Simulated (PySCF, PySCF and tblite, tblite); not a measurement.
# C₃H₆BFO₂: telling isomers apart by computed NMR, part 2 of 4

PySCF and tblite. Atoms count from 0.

### 6 Couplings, isomer A, conformer 2: B3LYP/pcJ-1+6-31G*

Job settings and geometry (Å):

```
{"job": {"xc": "B3LYP", "basis": {"default": "6-31G*", "H": "pcJ-1", "F": "pcJ-1", "B": "pcJ-1"}, "nuclei": ["H", "F", "P", "Si", "B"], "kind": "j"}, "charge": 0, "multiplicity": 1}
C     -2.206915     0.091228    -0.024230
C     -0.743846     0.366849    -0.006468
F     -0.490387     1.707120    -0.065485
C      0.270595    -0.486507     0.055136
B      1.817568    -0.122399     0.062254
O      2.287013     1.138627     0.029031
O      2.751898    -1.103433     0.102652
H     -2.396060    -0.976218     0.014857
H     -2.682560     0.576923     0.827676
H     -2.647950     0.505778    -0.930586
H     -0.010020    -1.530572     0.100664
H      1.627849     1.831110    -0.001491
H      2.418428    -1.998020     0.125023
```

Output:

```text
coarse grid: 11328 points
cycle   1  E = -392.9983325146  dE =  9.764e-01  |g| = 1.064e+00  |ddm| = 3.075e+00
cycle   2  E = -392.7073434325  dE =  2.910e-01  |g| = 1.625e+00  |ddm| = 2.062e+00
cycle   3  E = -393.2098439494  dE = -5.025e-01  |g| = 1.432e-01  |ddm| = 1.404e+00
cycle   4  E = -393.2146042509  dE = -4.760e-03  |g| = 5.398e-02  |ddm| = 1.775e-01
cycle   5  E = -393.2151785527  dE = -5.743e-04  |g| = 2.501e-02  |ddm| = 5.851e-02
cycle   6  E = -393.2153273415  dE = -1.488e-04  |g| = 4.631e-03  |ddm| = 2.313e-02
cycle   7  E = -393.2153324686  dE = -5.127e-06  |g| = 9.000e-04  |ddm| = 4.074e-03
final grid: 111088 points
cycle   8  E = -393.1878176783  dE = -8.103e-05  |g| = 7.007e-03  |ddm| = 2.096e-02
cycle   9  E = -393.1878100419  dE =  7.636e-06  |g| = 9.651e-03  |ddm| = 1.129e-02
cycle  10  E = -393.1878279912  dE = -1.795e-05  |g| = 1.224e-03  |ddm| = 6.333e-03
cycle  11  E = -393.1878282260  dE = -2.348e-07  |g| = 2.477e-04  |ddm| = 8.906e-04
cycle  12  E = -393.1878282370  dE = -1.102e-08  |g| = 7.520e-05  |ddm| = 1.954e-04
cycle  13  E = -393.1878282383  dE = -1.277e-09  |g| = 2.405e-05  |ddm| = 8.103e-05
cycle  14  E = -393.1878282384  dE = -1.345e-10  |g| = 6.623e-06  |ddm| = 2.416e-05
converged SCF energy = -393.1878282384

Indirect spin-spin couplings (Hz)
  i      j    bonds     total        FC       PSO       DSO        SD
  2 F    4 B    3      5.913     6.089    -0.490     0.152     0.162
  2 F    7 H    3     47.694    49.879    -0.255    -2.083     0.153
  2 F    8 H    3     -0.446    -0.628     0.678    -0.213    -0.283
  2 F    9 H    3      0.116    -0.040     0.652    -0.195    -0.301
  2 F   10 H    3     47.125    53.449    -4.604    -2.196     0.476
  2 F   11 H    5    -10.683   -10.623    -4.189     3.330     0.798
  4 B    7 H    4      0.607     0.599     0.132    -0.156     0.032
  4 B    8 H    4     -0.794    -0.716     0.158    -0.238     0.003
  4 B    9 H    4     -0.729    -0.651     0.158    -0.238     0.002
  4 B   10 H    2     -1.217    -1.007    -0.185    -0.012    -0.012
  4 B   11 H    2      0.411     1.948    -0.640    -0.834    -0.062
  4 B   12 H    2      0.429     1.940    -0.519    -0.931    -0.061
  7 H    8 H    2    -14.404   -13.834     2.148    -2.717         -
  7 H    9 H    2    -14.412   -13.843     2.145    -2.714         -
  7 H   10 H    4      1.161     0.746    -1.237     1.652         -
  7 H   11 H    6     -0.251     0.017     0.635    -0.903         -
  8 H    9 H    2    -20.039   -19.611     2.075    -2.503         -
  8 H   10 H    4     -2.096    -1.686     0.682    -1.093         -
  8 H   11 H    6     -0.186    -0.114     0.397    -0.469         -
  8 H   12 H    6     -0.312    -0.114     0.455    -0.653         -
  9 H   10 H    4     -2.049    -1.633     0.695    -1.112         -
  9 H   11 H    6     -0.186    -0.111     0.412    -0.488         -
  9 H   12 H    6     -0.304    -0.108     0.449    -0.645         -
 10 H   11 H    4     -0.419     0.158     1.188    -1.766         -
 10 H   12 H    4      0.282    -0.331    -1.398     2.011         -
 11 H   12 H    4      3.231     4.181     2.206    -3.157         -
```

Run time: 17 s. Hardware: 1 thread of Intel Xeon 6975P-C, shared host; peak memory 1 GiB.

Key values: HOMO -7.26 eV, LUMO -0.51 eV; dipole 4.18 D.

### 7 Averages, isomer A: properties at B3LYP/pcSseg-1 in methanol

Job settings and geometry (Å):

```
{"job": {"study": "conf", "smiles": "C/C(F)=C/B(O)O", "search": {"seed": 8978, "n_embed": 150, "ff_keep": 22, "window": 2.5, "nmax": 6, "temps": [250, 298.15, 350], "t_ref": 298.15, "order": 0.0005}, "level": {"nmr": {"xc": "B3LYP", "basis": "pcSseg-1", "solvent": "methanol"}, "j": {"xc": "B3LYP", "basis": {"default": "6-31G*", "H": "pcJ-1", "F": "pcJ-1", "B": "pcJ-1"}, "nuclei": ["H", "F", "P", "Si", "B"]}}, "kind": "conf"}, "charge": 0, "multiplicity": 1}
C     -2.206915     0.091228    -0.024230
C     -0.743846     0.366849    -0.006468
F     -0.490387     1.707120    -0.065485
C      0.270595    -0.486507     0.055136
B      1.817568    -0.122399     0.062254
O      2.287013     1.138627     0.029031
O      2.751898    -1.103433     0.102652
H     -2.396060    -0.976218     0.014857
H     -2.682560     0.576923     0.827676
H     -2.647950     0.505778    -0.930586
H     -0.010020    -1.530572     0.100664
H      1.627849     1.831110    -0.001491
H      2.418428    -1.998020     0.125023
```

Output:

```text
conformer  sym    E(xTB)   E(DFT)   G(298.15 K)  weight  dipole/D
    1     Cs      0.211    2.081    1.642   0.0589    1.851
    2     Cs      0.000    0.000    0.000   0.9411    5.137

mean shielding (ppm) by class
class atoms           250 K   298.15 K      350 K
  0 C  0            158.759    158.744    158.725
  1 C  1             -6.146     -6.136     -6.124
  2 F  2             256.74    256.443    256.075
  3 C  3             78.381     78.409     78.444
  4 B  4             72.968     72.982       73.0
  5 O  5,6          214.608    214.717    214.851
  6 H  7,8,9         29.591     29.592     29.593
  7 H  10            27.128     27.128     27.129
  8 H  11,12         26.609     26.629     26.653
```

The search (ETKDG, UFF, GFN2-xTB) embedded 150 structures, kept 2 distinct ones after the force field and 2 after xTB; 2 were carried on (window 2.5 kcal/mol at the search's own energies). Energies: B3LYP/pcSseg-1 in methanol with D3(BJ).

Conformer by conformer (298 K):

| no. | group | mirror pair | ΔE xTB | ΔE DFT | ΔG | weight (%) | μ (D) | C1–C3–B4–O5 (°) | O6–B4–O5–H11 (°) | O5–B4–O6–H12 (°) | A, B, C (GHz) |
| --- | --- | --- | --- | --- | --- | --- | --- | --- | --- | --- | --- |
| 1 | Cs | no | 0.21 | 2.08 | 1.64 | 5.9 | 1.85 | 180 | 0 | 0 | 5.45, 1.56, 1.22 |
| 2 | Cs | no | 0.00 | 0.00 | 0.00 | 94.1 | 5.14 | 1 | 180 | -180 | 5.43, 1.56, 1.22 |

Energies in kcal/mol. ΔG holds xTB vibrations and rotation, symmetry numbers and mirror pairs.

Weights (%) by temperature:

| no. | 250 K | 298 K | 350 K |
| --- | --- | --- | --- |
| 2 | 96.7 | 94.1 | 90.9 |
| 1 | 3.3 | 5.9 | 9.1 |

How the weights hang on the way they are made:

| scheme | 2 | 1 | mean μ (D) |
| --- | --- | --- | --- |
| DFT free energy | 94 | 6 | 4.94 |
| DFT energy, symmetry counted | 97 | 3 | 5.04 |
| DFT energy alone | 97 | 3 | 5.04 |
| xTB energy, symmetry counted | 59 | 41 | 3.78 |
| xTB free energy | 40 | 60 | 3.18 |
| lowest conformer only | 100 | 0 | 5.14 |
| equal weights | 50 | 50 | 3.49 |

Shifts against references run at the same level (¹H TMS 31.81, ¹³C TMS 182.8 ppm of shielding), by class of atoms, at 298 K:

| atoms | environment | no. 2 | no. 1 | average |
| --- | --- | --- | --- | --- |
| C1 | fully substituted alkene carbon | 189.0 | 188.6 | 189.0 |
| C3 | alkene CH | 104.5 | 103.4 | 104.4 |
| C0 | allylic methyl carbon | 24.0 | 24.6 | 24.1 |
| H11, H12 | hydrogen on an oxygen bonded to B | 5.23 | 4.48 | 5.18 |
| H10 | hydrogen on an alkene CH | 4.68 | 4.65 | 4.68 |
| H7, H8, H9 | hydrogen on an allylic methyl carbon | 2.22 | 2.18 | 2.22 |
| F2 | vinylic fluorine | 257.1 (σ) | 245.8 (σ) | 256.4 (σ) |
| B4 | boron bonded to C, 2 O | 73.0 (σ) | 73.5 (σ) | 73.0 (σ) |
| O5, O6 | oxygen bonded to B, H | 214.5 (σ) | 218.6 (σ) | 214.7 (σ) |

Couplings (Hz, B3LYP/pcJ-1+6-31G*; one pair named for each class), from conformers that hold 100 % of the weight:

| pair | bonds | no. 2 | no. 1 | average |
| --- | --- | --- | --- | --- |
| H7–H8 | 2 | -16.3 | -16.0 | -16.3 |
| B4–H10 | 2 | -1.2 | -2.3 | -1.3 |
| F2–H10 | 3 | 47.1 | 45.5 | 47.0 |
| F2–H7 | 3 | 15.8 | 13.2 | 15.6 |
| F2–B4 | 3 | 5.9 | 5.0 | 5.9 |
| H11–H12 | 4 | 3.2 | 0.5 | 3.1 |
| H7–H10 | 4 | -1.0 | -0.9 | -1.0 |

Effective distances for nuclear Overhauser effects, ⟨r⁻⁶⟩^(−1/6) over all pairs of two classes (Å): H10···H11 2.76; H7···H10 2.84.

### 8 GFN2-xTB relaxation, isomer B, conformer 1

Job settings and geometry (Å):

```
{"job": {"xc": "GFN2-xTB", "basis": "xTB", "kind": "relax"}, "charge": 0, "multiplicity": 1}
C     -1.674400     0.561100     0.113900
C     -1.079300    -0.744800    -0.296500
F     -1.906200    -1.761900    -0.635700
C      0.249600    -0.979200    -0.320000
B      1.392800     0.036500     0.071400
O      2.780000    -0.405600     0.016500
O      1.099000     1.419200     0.447100
H     -1.354200     1.369200    -0.578800
H     -2.785000     0.489200     0.073400
H     -1.395000     0.819000     1.159100
H      0.580400    -1.977700    -0.612100
H      2.964500    -0.752600     0.931300
H      1.123300     1.928200    -0.387300
```

Output:

```text
step      E/eV     max force
  0    -642.03187    2.736
  1    -642.27311    1.686
  2    -642.39858    1.004
  3    -642.42321    0.635
  4    -642.44234    0.322
  5    -642.44954    0.231
  6    -642.46183    0.321
  7    -642.47254    0.355
  8    -642.48093    0.217
  9    -642.48549    0.163
 10    -642.48903    0.202
 11    -642.49306    0.242
 12    -642.50030    0.339
 13    -642.51236    0.922
 14    -642.53174    0.765
 15    -642.50931    2.972
 16    -642.62639    2.389
 17    -642.74600    0.666
 18    -642.79512    1.517
 19    -642.86894    1.357
 20    -642.96130    0.820
 21    -643.02040    1.059
 22    -643.09879    1.572
 23    -643.14187    1.485
 24    -643.18228    1.273
 25    -643.21577    0.522
 26    -643.24197    0.571
 27    -643.27346    0.763
 28    -643.29081    0.490
 29    -643.30473    0.247
 30    -643.31744    0.253
 31    -643.32864    0.239
 32    -643.33452    0.261
 33    -643.33924    0.229
 34    -643.34386    0.208
 35    -643.34716    0.248
 36    -643.34958    0.198
 37    -643.35208    0.154
 38    -643.35468    0.175
 39    -643.35755    0.210
 40    -643.36015    0.185
 41    -643.36248    0.127
 42    -643.36482    0.110
 43    -643.36692    0.118
 44    -643.36846    0.115
 45    -643.36973    0.094
 46    -643.37098    0.089
 47    -643.37194    0.060
 48    -643.37244    0.052
 49    -643.37270    0.054
 50    -643.37295    0.060
 51    -643.37327    0.058
 52    -643.37358    0.050
 53    -643.37383    0.062
 54    -643.37408    0.059
 55    -643.37436    0.041
 56    -643.37461    0.034
 57    -643.37461    0.034
 58    -643.37469    0.027
 59    -643.37479    0.028
 60    -643.37490    0.036
 61    -643.37506    0.040
 62    -643.37522    0.039
 63    -643.37539    0.041
 64    -643.37558    0.035
 65    -643.37580    0.046
 66    -643.37600    0.045
 67    -643.37621    0.046
 68    -643.37645    0.041
 69    -643.37673    0.047
 70    -643.37704    0.046
 71    -643.37736    0.046
 72    -643.37773    0.061
 73    -643.37824    0.083
 74    -643.37898    0.089
 75    -643.37980    0.078
 76    -643.38045    0.059
 77    -643.38090    0.064
 78    -643.38133    0.066
 79    -643.38182    0.066
 80    -643.38221    0.053
 81    -643.38247    0.049
 82    -643.38273    0.054
 83    -643.38313    0.066
 84    -643.38371    0.081
 85    -643.38435    0.075
 86    -643.38485    0.064
 87    -643.38520    0.077
 88    -643.38559    0.080
 89    -643.38602    0.055
 90    -643.38656    0.042
 91    -643.38676    0.034
 92    -643.38708    0.039
 93    -643.38732    0.033
 94    -643.38748    0.021
 95    -643.38753    0.023
 96    -643.38757    0.017
 97    -643.38761    0.019
 98    -643.38768    0.019
 99    -643.38774    0.020
100    -643.38778    0.013
101    -643.38780    0.014
102    -643.38783    0.013
103    -643.38785    0.011
104    -643.38787    0.011
105    -643.38788    0.010
106    -643.38790    0.013
107    -643.38793    0.016
108    -643.38796    0.016
109    -643.38799    0.010
110    -643.38800    0.008
111    -643.38800    0.008
112    -643.38802    0.010
113    -643.38804    0.015
114    -643.38807    0.015
115    -643.38810    0.016
116    -643.38814    0.020
117    -643.38820    0.024
118    -643.38832    0.038
119    -643.38854    0.053
120    -643.38885    0.073
121    -643.38929    0.070
122    -643.39000    0.102
123    -643.39067    0.188
124    -643.39085    0.224
125    -643.39370    0.096
126    -643.39585    0.068
127    -643.39176    0.622
128    -643.40039    0.096
129    -643.40265    0.070
130    -643.38242    0.849
131    -643.40447    0.078
132    -643.40572    0.088
133    -643.39783    0.622
134    -643.40798    0.088
135    -643.40912    0.111
136    -643.40985    0.325
137    -643.41161    0.153
138    -643.41245    0.132
139    -643.41563    0.172
140    -643.41708    0.068
141    -643.41850    0.082
142    -643.42081    0.142
143    -643.42200    0.121
144    -643.42332    0.134
145    -643.42487    0.103
146    -643.42654    0.069
147    -643.42716    0.110
148    -643.42776    0.054
149    -643.42823    0.069
150    -643.42859    0.044
151    -643.42884    0.054
152    -643.42902    0.032
153    -643.42914    0.029
154    -643.42923    0.023
155    -643.42931    0.022
156    -643.42937    0.017
157    -643.42942    0.017
158    -643.42948    0.016
159    -643.42953    0.015
160    -643.42957    0.013
161    -643.42959    0.012
162    -643.42962    0.012
163    -643.42965    0.015
164    -643.42968    0.014
165    -643.42970    0.010
166    -643.42971    0.009
167    -643.42972    0.008
168    -643.42973    0.008
169    -643.42974    0.006
170    -643.42974    0.008
171    -643.42975    0.006
172    -643.42975    0.004
```

Relaxing gained 1.398 eV and moved the atoms by 0.68 Å on average (rms).

**GFN2-xTB relaxation, isomer B, conformer 2**

Job settings and geometry (Å):

```
{"job": {"xc": "GFN2-xTB", "basis": "xTB", "kind": "relax"}, "charge": 0, "multiplicity": 1}
C      1.682200     0.495400     0.380500
C      1.104400    -0.664500    -0.386700
F      1.982500    -1.634600    -0.794900
C     -0.197800    -0.807500    -0.676300
B     -1.362500     0.179700    -0.272100
O     -2.728100    -0.116600    -0.719100
O     -1.110100     1.401500     0.486000
H      1.466100     1.449900    -0.153200
H      1.249800     0.530200     1.405700
H      2.770600     0.388800     0.474900
H     -0.500200    -1.697500    -1.228800
H     -3.115400    -0.655000     0.022000
H     -1.245900     1.130700     1.444300
```

Output:

```text
step      E/eV     max force
  0    -641.89061    2.843
  1    -642.16139    1.725
  2    -642.29073    0.873
  3    -642.31607    0.694
  4    -642.34356    0.411
  5    -642.35827    0.466
  6    -642.41459    0.822
  7    -642.46683    1.118
  8    -642.54401    1.345
  9    -642.65759    0.887
 10    -642.70611    1.715
 11    -642.80330    1.423
 12    -642.87181    0.856
 13    -642.93127    1.034
 14    -642.98127    0.782
 15    -643.04616    0.896
 16    -643.12406    0.696
 17    -643.16358    0.578
 18    -643.19044    0.635
 19    -643.20374    0.455
 20    -643.22041    0.424
 21    -643.25841    0.301
 22    -643.26937    0.368
 23    -643.27816    0.197
 24    -643.28174    0.164
 25    -643.28508    0.124
 26    -643.28718    0.144
 27    -643.28911    0.143
 28    -643.29150    0.142
 29    -643.29471    0.159
 30    -643.29813    0.192
 31    -643.30100    0.186
 32    -643.30344    0.133
 33    -643.30578    0.126
 34    -643.30749    0.090
 35    -643.30831    0.057
 36    -643.30874    0.067
 37    -643.30913    0.070
 38    -643.30964    0.058
 39    -643.31011    0.049
 40    -643.31039    0.038
 41    -643.31039    0.038
 42    -643.31046    0.032
 43    -643.31061    0.031
 44    -643.31065    0.023
 45    -643.31070    0.019
 46    -643.31074    0.020
 47    -643.31078    0.018
 48    -643.31081    0.014
 49    -643.31084    0.012
 50    -643.31086    0.014
 51    -643.31089    0.014
 52    -643.31091    0.013
 53    -643.31092    0.015
 54    -643.31094    0.015
 55    -643.31096    0.014
 56    -643.31099    0.014
 57    -643.31103    0.017
 58    -643.31108    0.019
 59    -643.31114    0.025
 60    -643.31123    0.028
 61    -643.31134    0.034
 62    -643.31151    0.042
 63    -643.31175    0.056
 64    -643.31208    0.076
 65    -643.31261    0.088
 66    -643.31341    0.086
 67    -643.31443    0.098
 68    -643.31495    0.094
 69    -643.31402    0.339
 70    -643.31662    0.068
 71    -643.31740    0.071
 72    -643.31023    0.618
 73    -643.31939    0.049
 74    -643.32065    0.048
 75    -643.31368    0.620
 76    -643.32255    0.047
 77    -643.32393    0.053
 78    -643.31333    0.674
 79    -643.32564    0.057
 80    -643.32682    0.065
 81    -643.31460    0.685
 82    -643.32854    0.066
 83    -643.32967    0.075
 84    -643.32058    0.619
 85    -643.33171    0.074
 86    -643.33295    0.084
 87    -643.32786    0.537
 88    -643.33563    0.083
 89    -643.33703    0.094
 90    -643.33632    0.422
 91    -643.34079    0.089
 92    -643.34222    0.089
 93    -643.34481    0.211
 94    -643.34623    0.071
 95    -643.34697    0.060
 96    -643.34776    0.050
 97    -643.34839    0.051
 98    -643.34938    0.056
 99    -643.35013    0.056
100    -643.35066    0.074
101    -643.35103    0.062
102    -643.35137    0.048
103    -643.35162    0.032
104    -643.35188    0.026
105    -643.35200    0.018
106    -643.35204    0.016
107    -643.35207    0.014
108    -643.35209    0.012
109    -643.35212    0.013
110    -643.35215    0.019
111    -643.35218    0.021
112    -643.35220    0.018
113    -643.35224    0.018
114    -643.35228    0.017
115    -643.35231    0.013
116    -643.35233    0.013
117    -643.35235    0.012
118    -643.35237    0.009
119    -643.35239    0.009
120    -643.35240    0.008
121    -643.35240    0.006
122    -643.35241    0.005
123    -643.35242    0.005
124    -643.35242    0.004
```

Relaxing gained 1.462 eV and moved the atoms by 0.58 Å on average (rms).

### 9 Shieldings, isomer B, conformer 1: B3LYP/pcSseg-1 in methanol

Job settings and geometry (Å):

```
{"job": {"xc": "B3LYP", "basis": "pcSseg-1", "solvent": "methanol", "kind": "nmr", "pop": false}, "charge": 0, "multiplicity": 1}
C     -1.817103     0.529953    -0.101343
C     -1.029252    -0.714022    -0.278242
F     -1.818407    -1.775972    -0.601469
C      0.279614    -0.909756    -0.165852
B      1.371584     0.153731     0.193560
O      2.689008    -0.185042     0.283659
O      1.048942     1.446966     0.427150
H     -2.351492     0.759210    -1.022966
H     -2.557508     0.385193     0.684940
H     -1.154273     1.346644     0.157286
H      0.617940    -1.924477    -0.345978
H      2.904385    -1.100716     0.117806
H      1.812175     1.988775     0.633722
```

Output:

```text
coarse grid: 11328 points
cycle   1  E = -392.8907656531  dE =  9.565e-01  |g| = 1.066e+00  |ddm| = 3.148e+00
cycle   2  E = -392.6514618722  dE =  2.393e-01  |g| = 1.569e+00  |ddm| = 1.746e+00
cycle   3  E = -393.0873622736  dE = -4.359e-01  |g| = 1.242e-01  |ddm| = 1.156e+00
cycle   4  E = -393.0908277257  dE = -3.465e-03  |g| = 4.070e-02  |ddm| = 1.280e-01
cycle   5  E = -393.0911889834  dE = -3.613e-04  |g| = 1.528e-02  |ddm| = 3.648e-02
cycle   6  E = -393.0912374693  dE = -4.849e-05  |g| = 3.977e-03  |ddm| = 1.210e-02
cycle   7  E = -393.0912410034  dE = -3.534e-06  |g| = 7.599e-04  |ddm| = 2.935e-03
final grid: 111088 points
cycle   8  E = -393.1653862706  dE = -4.693e-05  |g| = 7.063e-03  |ddm| = 2.050e-02
cycle   9  E = -393.1653770007  dE =  9.270e-06  |g| = 1.039e-02  |ddm| = 1.130e-02
cycle  10  E = -393.1653961769  dE = -1.918e-05  |g| = 1.048e-03  |ddm| = 6.891e-03
cycle  11  E = -393.1653963673  dE = -1.905e-07  |g| = 1.544e-04  |ddm| = 8.104e-04
cycle  12  E = -393.1653963708  dE = -3.469e-09  |g| = 8.556e-05  |ddm| = 1.516e-04
cycle  13  E = -393.1653963724  dE = -1.574e-09  |g| = 2.097e-05  |ddm| = 7.067e-05
cycle  14  E = -393.1653963725  dE = -9.243e-11  |g| = 4.092e-06  |ddm| = 1.503e-05
converged SCF energy = -393.1653963725

GIAO shielding tensors (ppm)
atom      isotropic    diamagn.    paramagn.     s11        s22        s33       span
  0 C      162.821     251.807     -88.985    151.319    153.842    183.303     31.984
  1 C       -7.647     253.803    -261.450   -126.703     48.600     55.162    181.866
  2 F      223.486     477.439    -253.953    110.568    262.524    297.366    186.798
  3 C       82.781     261.755    -178.974     -4.083    102.209    150.218    154.301
  4 B       70.994     194.051    -123.058     59.030     62.684     91.267     32.237
  5 O      210.818     388.101    -177.283    103.069    263.175    266.211    163.141
  6 O      225.286     390.124    -164.839    135.375    259.169    281.313    145.938
  7 H       29.776      28.565       1.210     26.379     27.478     35.470      9.091
  8 H       29.783      28.569       1.213     26.374     27.497     35.477      9.103
  9 H       28.393      31.790      -3.397     22.310     28.547     34.322     12.012
 10 H       26.978      32.660      -5.682     24.544     25.579     30.812      6.268
 11 H       26.993      31.562      -4.568     20.766     23.949     36.265     15.499
 12 H       27.136      29.738      -2.602     21.145     23.069     37.194     16.050
```

Wall time 10 s (1 thread of Intel Xeon 6975P-C, shared host); peak memory 0.85 GiB.

This run: HOMO -7.18 eV, LUMO -0.56 eV; dipole 1.48 D.

(Part 2 of 4 ends here.)
